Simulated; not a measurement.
# LuReTe4: what a guessed cell relaxes into, part 2 of 2

The task: take a trial cell of LuReTe4 to zero force and stress.

DFT PBE, scalar-relativistic, plane waves, PAW. Earlier steps stand in the parts before.

## Step 4: Full relaxation

Contents of input.yaml:

```yaml
crystal:
  lattice:
    - [0.0, 4.36040844, 4.36040844]
    - [4.36040844, 0.0, 4.36040844]
    - [4.36040844, 4.36040844, 0.0]
  atoms:
    - { symbol: Lu, position: [0.75, 0.75, 0.75] }
    - { symbol: Re, position: [0.0, 0.0, 0.0], spin: 3.64 }
    - { symbol: Te, position: [0.87721997, 0.37426001, 0.37426001] }
    - { symbol: Te, position: [0.37426001, 0.37426001, 0.37426001] }
    - { symbol: Te, position: [0.37426001, 0.87721997, 0.37426001] }
    - { symbol: Te, position: [0.37426001, 0.37426001, 0.87721997] }
basis:
  ecutwfc: 420
kpoints:
  mp_grid: { grid: [8, 8, 8] }
hamiltonian:
  xc: pbe
scf:
  occupations: { method: gaussian, width: 0.1 }
output:
  forces: true
  stress: true
  eigenvalues: true
  populations: true
  write_density: true
  write_potential: true
  elf: true
  volumetric_format: npy
magnetization:
  spin_polarized: true
relax:
  adjacent_minimum: "off"
  f_tol: 0.01
  max_steps: 80
  cell: { stress_tol: 0.05 }
```

On the command line:

```console
$ dft run input.yaml --threads 1 --pin off --max-ram 2048MiB --backend cpu --events-out ev --progress --plain --runs-dir out
```

Standard output:

```text
Warning: RAYON_NUM_THREADS=1 ignored (pool sized by the plan → 1); use --threads N
Lu: projections on atomic orbitals take those of the free atom [Kr 4d10] 4f14 5s2 5p6 5d1 6s2, of charge +0.00 (hamiltonian.pseudopotentials.projection_atoms); the dataset's partial waves leave at most 5.1e-5 of an orbital's norm unspanned inside its sphere
Engine: dft, aarch64-unknown-linux-gnu
Pseudopotentials: kind: paw
Pseudopotential: Lu, paw, valence charge 25, recommended cutoff 420 eV (normal), Lu.paw
Pseudopotential: Re, paw, valence charge 15, recommended cutoff 420 eV (normal), Re.paw
Pseudopotential: Te, paw, valence charge 16, recommended cutoff 420 eV (normal), Te.paw
Functional definition: PBE
  parameter kappa = 0.804
  parameter beta = 0.06672455060314922
  exchange = pbe_x(kappa = kappa, mu = beta*pi^2/3)
  correlation = pbe_c(beta = beta)
Crystal: 6 atoms, lattice volume = 165.810 Å³
Basis set: ecut = 420 eV, 3287 PW (Γ), exchange–correlation on 90×90×90 points (8 copies of the dense FFT grid, shifted against one another)
Bands: 65, of which v1, the nominal top of the filled ones, is band 52 counted from 1 (51 counted from 0)
Symmetry: 24 space group operations
Space group: F-43m (ITA 216), of the structure as read, at distance tolerance 5.5e-5 Å
Magnetic group: BNS 216.74 (UNI 1576), of the structure as read, at distance tolerance 5.5e-5 Å
k-points: 29 of 512 (time reversal used)
Non-local potential: Lu, projectors of the file, l = 0: 3, l = 1: 2, l = 2: 2, l = 3: 3
Non-local potential: Re, projectors of the file, l = 0: 3, l = 1: 2, l = 2: 2, l = 3: 1
Non-local potential: Te, projectors of the file, l = 0: 2, l = 1: 2, l = 2: 2, l = 3: 2
PAW form: soft (Blöchl's): semilocal exchange-correlation on the pseudo side does not see the compensation charge
PAW one-centre angular grid: Lu, 590 points (default); XC on 64 Gauss nodes
PAW one-centre angular grid: Re, 590 points (default); XC on 64 Gauss nodes
PAW one-centre angular grid: Te, 590 points (default); XC on 64 Gauss nodes
Initial density: superposition of atomic densities (chi_scale 0.1, normalization cell, long waves kept (reshape's long-wave potential 0.00 eV rms))
Starting moments: Σ|m| = 3.64 μB on 1 of 6 sites
Initial wavefunctions: pseudopotential atomic-orbital guess
Functional: x = pbe(κ = 0.804, μ = 0.2195149727645171), c = pbe(β = 0.06672455060314922)
SCF iter   1: F=—  HF=-53516.219044 eV  |F-HF|=—  |Δ(HF+E_count)|=         —  Δρ=2.74e-2 (↑2.35e-2 ↓2.74e-2)  dr2=1.51e1  dr2_m=4.27e-2  M=3.071 μB ∫|m|=3.835 μB  β_m=0.30  ethr=3.10e-3  ⟨swp⟩=8.1  Hψ=15430  notcnv=0
Mixer restart at iter 1: flushing history
preconditioner: auto → Kerker (q_TF=auto, 2.524 Å⁻¹)  [metal: Δε(μ)=0.008 eV  Ē_g=8.218 eV  σ=0.100 eV  W_gap=0.05  n_scr=58 (ndim 8)  ℏωp=20.0 eV  f_vac=0.000  D(μ)=4.93/eV (n_scr^D=26)]
spin=Collinear: Kerker preconditioning applied to the charge; magnetization (m = ρ↑ − ρ↓) channel mixes plain (no charge-response kernel on spin).
SCF iter   2: F=—  HF=-53514.692721 eV  |F-HF|=—  |Δ(HF+E_count)|=    1.53e0  Δρ=1.55e-2 (↑1.32e-2 ↓1.55e-2)  dr2=4.74e0  dr2_m=2.20e-2  M=3.024 μB ∫|m|=3.785 μB  β_m=0.44  ethr=3.10e-3  ⟨swp⟩=3.0  Hψ=6397  notcnv=0  defer=263
SCF iter   3: F=—  HF=-53514.004122 eV  |F-HF|=—  |Δ(HF+E_count)|=   6.89e-1  Δρ=7.11e-3 (↑6.52e-3 ↓7.11e-3)  dr2=9.00e-1  dr2_m=3.50e-3  M=3.041 μB ∫|m|=3.766 μB  β_m=0.41  ethr=3.10e-3  ⟨swp⟩=2.5  Hψ=5538  notcnv=0  defer=263
SCF iter   4: F=—  HF=-53513.835221 eV  |F-HF|=—  |Δ(HF+E_count)|=   1.69e-1  Δρ=2.81e-3 (↑2.71e-3 ↓2.81e-3)  dr2=1.75e-1  dr2_m=9.16e-4  M=3.100 μB ∫|m|=3.768 μB  β_m=0.63  ethr=8.65e-4  ⟨swp⟩=3.4  Hψ=8334  notcnv=0  defer=255
SCF iter   5: F=—  HF=-53513.833827 eV  |F-HF|=—  |Δ(HF+E_count)|=         —  Δρ=2.98e-3 (↑2.15e-3 ↓2.98e-3)  dr2=5.97e-2  dr2_m=4.62e-3  M=3.361 μB ∫|m|=3.902 μB  β_m=0.63  ethr=1.69e-4  ⟨swp⟩=2.3  Hψ=7834  notcnv=0  defer=261
Mixer restart at iter 5: flushing history
SCF iter   6: F=—  HF=-53513.830533 eV  |F-HF|=—  |Δ(HF+E_count)|=   3.29e-3  Δρ=1.69e-3 (↑1.07e-3 ↓1.69e-3)  dr2=1.96e-2  dr2_m=1.19e-3  M=3.387 μB ∫|m|=3.921 μB  β_m=0.81  ethr=5.74e-5  ⟨swp⟩=1.9  Hψ=4770  notcnv=0  defer=261
SCF iter   7: F=—  HF=-53513.827900 eV  |F-HF|=—  |Δ(HF+E_count)|=   2.63e-3  Δρ=4.65e-4 (↑4.62e-4 ↓4.65e-4)  dr2=1.00e-3  dr2_m=1.11e-5  M=3.389 μB ∫|m|=3.931 μB  β_m=0.72  ethr=1.89e-5  ⟨swp⟩=2.5  Hψ=7019  notcnv=0  defer=261
SCF iter   8: F=—  HF=-53513.827910 eV  |F-HF|=—  |Δ(HF+E_count)|=   1.04e-5  Δρ=2.01e-4 (↑2.01e-4 ↓1.79e-4)  dr2=2.23e-4  dr2_m=3.58e-6  M=3.384 μB ∫|m|=3.927 μB  β_m=0.57  ethr=9.61e-7  ⟨swp⟩=3.0  Hψ=8344  notcnv=0  defer=252
SCF iter   9: F=—  HF=-53513.827708 eV  |F-HF|=—  |Δ(HF+E_count)|=   2.02e-4  Δρ=1.12e-4 (↑9.37e-5 ↓1.12e-4)  dr2=9.52e-5  dr2_m=2.26e-6  M=3.379 μB ∫|m|=3.925 μB  β_m=0.79  ethr=2.15e-7  ⟨swp⟩=3.0  Hψ=8224  notcnv=0  defer=251
SCF iter  10: F=—  HF=-53513.827683 eV  |F-HF|=—  |Δ(HF+E_count)|=   2.59e-5  Δρ=3.34e-5 (↑3.34e-5 ↓3.34e-5)  dr2=1.07e-5  dr2_m=4.91e-8  M=3.379 μB ∫|m|=3.925 μB  β_m=0.83  ethr=9.15e-8  ⟨swp⟩=3.0  Hψ=7292  notcnv=0  defer=251
SCF iter  11: F=—  HF=-53513.827675 eV  |F-HF|=—  |Δ(HF+E_count)|=   7.24e-6  Δρ=2.66e-5 (↑1.16e-5 ↓2.66e-5)  dr2=4.20e-6  dr2_m=2.20e-7  M=3.379 μB ∫|m|=3.926 μB  β_m=0.92  ethr=1.03e-8  ⟨swp⟩=3.0  Hψ=7797  notcnv=0  defer=251
SCF iter  12: F=—  HF=-53513.827676 eV  |F-HF|=—  |Δ(HF+E_count)|=   2.05e-7  Δρ=7.35e-6 (↑5.10e-6 ↓7.35e-6)  dr2=1.84e-7  dr2_m=3.61e-8  M=3.379 μB ∫|m|=3.926 μB  β_m=0.96  ethr=4.03e-9  ⟨swp⟩=2.0  Hψ=6482  notcnv=0  defer=251
SCF iter  13: F=—  HF=-53513.827676 eV  |F-HF|=—  |Δ(HF+E_count)|=   1.39e-8  Δρ=1.65e-6 (↑1.18e-6 ↓1.65e-6)  dr2=2.65e-8  dr2_m=3.26e-10  M=3.379 μB ∫|m|=3.926 μB  β_m=0.98  ethr=1.77e-10  ⟨swp⟩=2.2  Hψ=6794  notcnv=0  defer=251
SCF iter  14: F=-53513.827676 eV  HF=-53513.827676 eV  |F-HF|=6.33e-10  |Δ(HF+E_count)|=  3.78e-10  Δρ=3.15e-7 (↑2.27e-7 ↓3.15e-7)  dr2=1.10e-9  dr2_m=1.14e-11  M=3.379 μB ∫|m|=3.926 μB  ethr=2.55e-11  ⟨swp⟩=16.2  Hψ=35371  notcnv=0
SCF 1 converged in 14 iterations: F = -53513.827676 eV  dr2 = 1.10e-9
relax step   1: F+E_penalty+E_count = -53513.82767553 eV  Δ(F+E_penalty+E_count) = +0.000e0 eV  max|allowed force component| = 3.991e-2 eV/Å  Δτ_max = 0.0000 Å  P = +0.971 GPa  Ω = 165.810 Å³  (14 SCF iters, dr2 threshold 1.00e-7 eV, accepted)
[... 20 lines left out ...]
relax step   2: F+E_penalty+E_count = -53513.83806609 eV  Δ(F+E_penalty+E_count) = -1.039e-2 eV  max|allowed force component| = 4.765e-2 eV/Å  Δτ_max = 0.0081 Å  P = -0.018 GPa  Ω = 169.840 Å³  energy of the carried Pulay correction = -1.008e-3 eV  (12 SCF iters, dr2 threshold 6.00e-7 eV, accepted)
[... 13 lines left out ...]
relax step   3: F+E_penalty+E_count = -53513.83869136 eV  Δ(F+E_penalty+E_count) = -6.253e-4 eV  max|allowed force component| = 1.495e-2 eV/Å  Δτ_max = 0.0057 Å  P = -0.040 GPa  Ω = 169.888 Å³  energy of the carried Pulay correction = -1.020e-3 eV  (8 SCF iters, dr2 threshold 1.42e-7 eV, accepted)
[... 14 lines left out ...]
relax step   4: F+E_penalty+E_count = -53513.83881959 eV  Δ(F+E_penalty+E_count) = -1.282e-4 eV  max|allowed force component| = 4.410e-5 eV/Å  Δτ_max = 0.0013 Å  P = -0.002 GPa  Ω = 169.733 Å³  energy of the carried Pulay correction = -9.815e-4 eV  (9 SCF iters, dr2 threshold 1.40e-8 eV, accepted)
[... 15 lines left out ...]
relax step   5: F+E_penalty+E_count = -53513.83981303 eV  Δ(F+E_penalty+E_count) = -9.934e-4 eV  max|allowed force component| = 4.171e-5 eV/Å  Δτ_max = 0.0000 Å  P = -0.002 GPa  Ω = 169.733 Å³  stress off target by 2.20e-3 GPa  SCF on the basis re-selected at this cell (its energy is not comparable with the rows above)  (10 SCF iters)
basis re-selected at this cell: Δ(F+E_penalty+E_count) = -9.934e-4 eV, ΔP = -0.000 GPa vs the last step (what re-selecting the basis moved, of the pressure what is left beyond the Pulay correction that the steps carried, after the strain that the cell walked since its last selection, with what the two solves' SCF thresholds leave and, on support functions, any second-order correction that the steps lacked; it is no measure of the basis error at this ecutwfc). This SCF's stress stands 2.20e-3 GPa from its target on what of the cell is left free (relax.cell.stress_tol is 5.00e-2 GPa) and its largest allowed force component is 4.17e-5 eV/Å (relax.f_tol is 1.00e-2 eV/Å): within both
SCF converged after 10 iterations
Magnetization: 3.6004 μB (53.8002 up, 50.1998 down)
Absolute magnetization: 4.1048 μB (∫|ρ↑−ρ↓|, with the PAW one-centre terms)
Spin contamination: 0.4325 ħ² per cell (⟨S²⟩ above its minimum at these occupations)
Per-site moments (μB) at R_I (Å): [(-0.13978051910050548, 1.5035822769697536), (3.4746214400119744, 1.502515175312098), (0.021513477699804124, 1.276796515660257), (0.02151347769980438, 1.276796515660257), (0.02151347769980323, 1.276796515660257), (0.02151347769980383, 1.276796515660257)]
Free energy (F): -53513.839813 eV
Harris-Foulkes:  -53513.839813 eV  (|F-HF|=7.28e-12)
Internal energy: -53513.805226 eV  (E = F + TS)
E sigma→0 (E₀):  -53513.822520 eV
Entropy (-TS):   -0.034587 eV (-5.764 meV/atom)
Fermi energy:    12.377595 eV
--- Per-component energies (eV) ---
  E_band       = -1179.631493
  E_kinetic    = 1667.341677
  E_local      = -12603.931405  (includes V_loc(G=0)·N_el)
  E_nonlocal   = -608.609176
  E_hartree    = 6321.045858
  E_xc         = -1112.977320
  E_vxc        = -970.729937  (∫ρ·V_xc dr)
  E_paw        = -34681.239006  (= ΣΔE_a)
  E_vpaw       = -1305.793549  (= ΣTr[D̂ρ^β])
  E_aug_tail   = -0.000781  (compensation charges beyond the density's cutoff)
  E_ewald      = -12495.435072
  E_smearing   = -0.034587  (= −TS)
  E_closure    = 0.000000  (closes the sum)
  Σ components = -53513.839813   (vs F -53513.839813, Δ=0.00e0)
--- Forces (eV/Å), atoms counted from 1 ---
  atom   1  Lu     0.00000000    -0.00000000    -0.00000000
  atom   2  Re    -0.00000000     0.00000000     0.00000000
  atom   3  Te     0.00004171    -0.00004171    -0.00004171
  atom   4  Te     0.00004171     0.00004171     0.00004171
  atom   5  Te    -0.00004171     0.00004171    -0.00004171
  atom   6  Te    -0.00004171    -0.00004171     0.00004171
  max |Σ_I F_I| component: 1.00e-16 eV/Å
--- Stress (GPa, compression-positive) ---
       -0.002197       0.000000       0.000000
        0.000000      -0.002197       0.000000
        0.000000       0.000000      -0.002197
  P = ⅓ Tr σ = -0.0022 GPa (-0.022 kbar)
--- Band table (eV; the first three rows and the last of 58) ---
  k-point 0 ↑: bands = ["-68.1529", "-45.4301", "-30.2295", "-30.2295", "-30.2295", "-25.4383", "-25.4035", "-25.4035", "-25.4035", "-25.3943", "-25.3943", "-25.3432", "-25.3432", "-25.3432", "-25.3134", "-25.3134", "-25.3134", "-25.2898", "-25.2898", "-25.2898", "-25.2777", "-25.2777", "-25.2636", "-25.2636", "-25.2636", "-16.0105", "-16.0105", "-16.0105", "-2.1473", "1.6731", "1.6731", "1.6731", "4.4647", "5.8622", "5.8622", "5.8622", "5.8648", "5.8648", "5.8648", "5.8725", "6.7373", "6.7373", "6.7373", "7.7816", "7.7816", "9.2339", "10.9168", "10.9168", "10.9168", "11.5052", "11.5052", "13.3724", "13.3724", "13.3724", "13.6806", "13.6806", "13.6806", "13.8100", "14.4784", "14.4784", "14.4784", "15.3065", "15.3065", "15.4848", "15.4848"]
[... 3 lines left out ...]
--- Relaxed structure (4 steps of the walk, 4 accepted, 1 SCFs on fresh bases) ---
  F+E_penalty+E_count = -53513.83981303 eV   max|allowed force component| = 4.171e-5 eV/Å   (the final SCF, on the basis selected at the relaxed cell)
  cell:  # Å, volume = 169.7327 Å³
    - [-1.0241697786120134e-32, 4.3945243993500025, 4.3945243993500025]
    - [4.3945243993500025, -1.487848633605512e-32, 4.3945243993500025]
    - [4.3945243993500025, 4.3945243993500025, -1.0445512667435958e-32]
  atoms:
    - { symbol: Lu, position: [0.75, 0.75, 0.75] }
    - { symbol: Re, position: [-1.0981906078376855e-19, 2.0720577506342943e-21, 3.9369097262103267e-20] }
    - { symbol: Te, position: [0.8764642945404504, 0.3745119018198499, 0.37451190181984984] }
    - { symbol: Te, position: [0.3745119018198499, 0.3745119018198499, 0.3745119018198499] }
    - { symbol: Te, position: [0.3745119018198499, 0.8764642945404504, 0.37451190181984984] }
    - { symbol: Te, position: [0.3745119018198499, 0.3745119018198499, 0.8764642945404504] }
--- Löwdin populations: 6 sites ---
  site symbol       q [e]    m [muB]
     0     Lu     24.8074    -0.2380
     1     Re     14.9467     3.7685
     2     Te     15.9109     0.0210
     3     Te     15.9109     0.0210
     4     Te     15.9109     0.0210
     5     Te     15.9109     0.0210
  spilling = 0.005792 (of n_electrons = 104.000000)
```

Run time: 10 min. Hardware: 1 thread of Arm Neoverse V1, shared host; peak memory 0.75 GiB.

Relaxation path:

| step | energy from step 1 (eV/cell) | largest force component (eV/Å) | pressure (GPa) | volume (Å³) |
| --- | --- | --- | --- | --- |
| 1 | 0.0000 | 0.0399 | 0.97 | 165.81 |
| 2 | -0.0104 | 0.0477 | -0.02 | 169.84 |
| 3 | -0.0110 | 0.0150 | -0.04 | 169.89 |
| 4 | -0.0111 | 0.0000 | 0.00 | 169.73 |
| 5 | -0.0121 | 0.0000 | 0.00 | 169.73 |

Step 1 is the start. Step 5 repeats the geometry before it on a plane-wave basis chosen anew for that cell, so its energy need not be comparable with the rows above.

Lengths and angles in the start's conventional setting:

|  | before | after | change |
| --- | --- | --- | --- |
| a (Å) | 8.721 | 8.789 | +0.8 % |
| b (Å) | 8.721 | 8.789 | +0.8 % |
| c (Å) | 8.721 | 8.789 | +0.8 % |
| volume (Å³/atom) | 27.64 | 28.29 | +2.4 % |
| shortest distance (Å) | 3.065 | 3.095 | +1.0 % |
| space group (0.01 Å) | F-43m | F-43m | same |

Forces and stress were held to the start's 24 operations: a distortion of lower symmetry was not tested.

By site:

```csv
atom,moment in the atom's sphere (μB),Löwdin electrons
Lu1,-0.14,24.81
Re2,3.47,14.95
Te3,0.02,15.91
Te4,0.02,15.91
Te5,0.02,15.91
Te6,0.02,15.91
```

The Löwdin counts miss 0.60 of the 104 electrons, which the atomic orbitals do not span, so they are no charges.

Axes a, b and c in the maps are those of this run's conventional cell (a, b, c = 8.789, 8.789, 8.789 Å).

Density in a lattice plane of the grid's cell (edges 8.79 and 8.79 Å, at 0.125 of the third edge), which holds Te.

Ten even steps from ' ' (0.08 e/Å³) to '@' (13.81 e/Å³):
```
                ..::..                          
              ..++@@++                          
              ..**@@++..                        
                ..::..                          
                                                
    ..::..                                      
  ..++@@**..                                    
    ++@@++..                                    
    ..::..                                      
                                                
                                        ..::..  
                                      ..++@@++  
                                      ..**@@++..
                                        ..::..  
                                                
                            ..::..              
                          ..++@@**..            
                            ++@@++..            
                            ..::..              
                                                
```
Columns run along the first of these edges and rows up along the second, over one cell in 24 and 20 even steps from the bottom left corner. Atoms in the plane (fractional): Te at (0.37, 0.87), Te at (0.87, 0.37), Te at (0.13, 0.63), Te at (0.63, 0.13).

ELF in the same plane.

Ten even steps from '0' (0.01) to '9' (0.61):
```
443324986567744665335665
433225861016863222235876
322125861017973211113675
334444776568963111111233
698887678889642112321124
986567744443333211111136
971016852122357631111237
861016852233467853222236
776568942334456653356644
578899633444544433699887
744665335665443324986567
863222235876433225861016
973211113675322125861017
963111111233334444776568
642112321124698887678889
333211111136986567744443
357631111237971016852122
467853222236861016852233
456653356644776568942334
544433699887578899633444
```
Columns run along the first of these edges and rows up along the second, over one cell in 24 and 20 even steps from the bottom left corner. Atoms in the plane (fractional): Te at (0.37, 0.87), Te at (0.87, 0.37), Te at (0.13, 0.63), Te at (0.63, 0.13).

Both are smooth fields of the valence electrons: close to the nuclei they are not physical.

Spin density (up less down) in a lattice plane of the grid's cell (edges 8.79 and 8.79 Å, at 0.125 of the third edge), which holds Te.

Ten even steps from '0' (-0.01 e/Å³) to '9' (0.25 e/Å³):
```
653100000000000000000135
321100000000000000000012
110000000000000000000001
000000000000000000000000
000000000000000000000000
000000000000000000000000
000000000001110000000000
000000000112321000000000
000000000135653100000000
000000000147974100000000
000000000135653100000000
000000000012321100000000
000000000001110000000000
000000000000000000000000
000000000000000000000000
000000000000000000000000
110000000000000000000001
321000000000000000000112
653100000000000000000135
974100000000000000000147
```
Columns run along the first of these edges and rows up along the second, over one cell in 24 and 20 even steps from the bottom left corner. Atoms in the plane (fractional): Te at (0.37, 0.87), Te at (0.87, 0.37), Te at (0.13, 0.63), Te at (0.63, 0.13).

Outside the cores ELF peaks at 0.64 beside Te, off the lines to its neighbours, 1.3 Å from Te; 0.53 beside Re, off the lines to its neighbours, 1.7 Å from Re.

## Step 5: Results

The summary covers parts 1 to 2. Changes of volume or cell count from the first structure of part 1.

| quantity | value |
| --- | --- |
| symmetry at the end (tolerance 0.05 Å) | space group F-43m (No. 216) |
| conventional cell | a = 8.789 Å, b = 8.789 Å, c = 8.789 Å, α = 90.00°, β = 90.00°, γ = 90.00° |
| volume | 28.29 Å³/atom |
| energy over the elements | +1.09 eV/atom |
| gap on the mesh | none (metal) |
| total moment | 3.60 μB/cell |

In words: The space group F-43m (No. 216) is kept, and the volume per atom grows by 2.4 % from the first guess. The formation energy is positive, so the separate elements lie lower. No finished test with a distortion of lower symmetry is shown, so the end may be a saddle point. The runs treat Lu, Re, Te without spin-orbit coupling. Other magnetic orders were not searched.
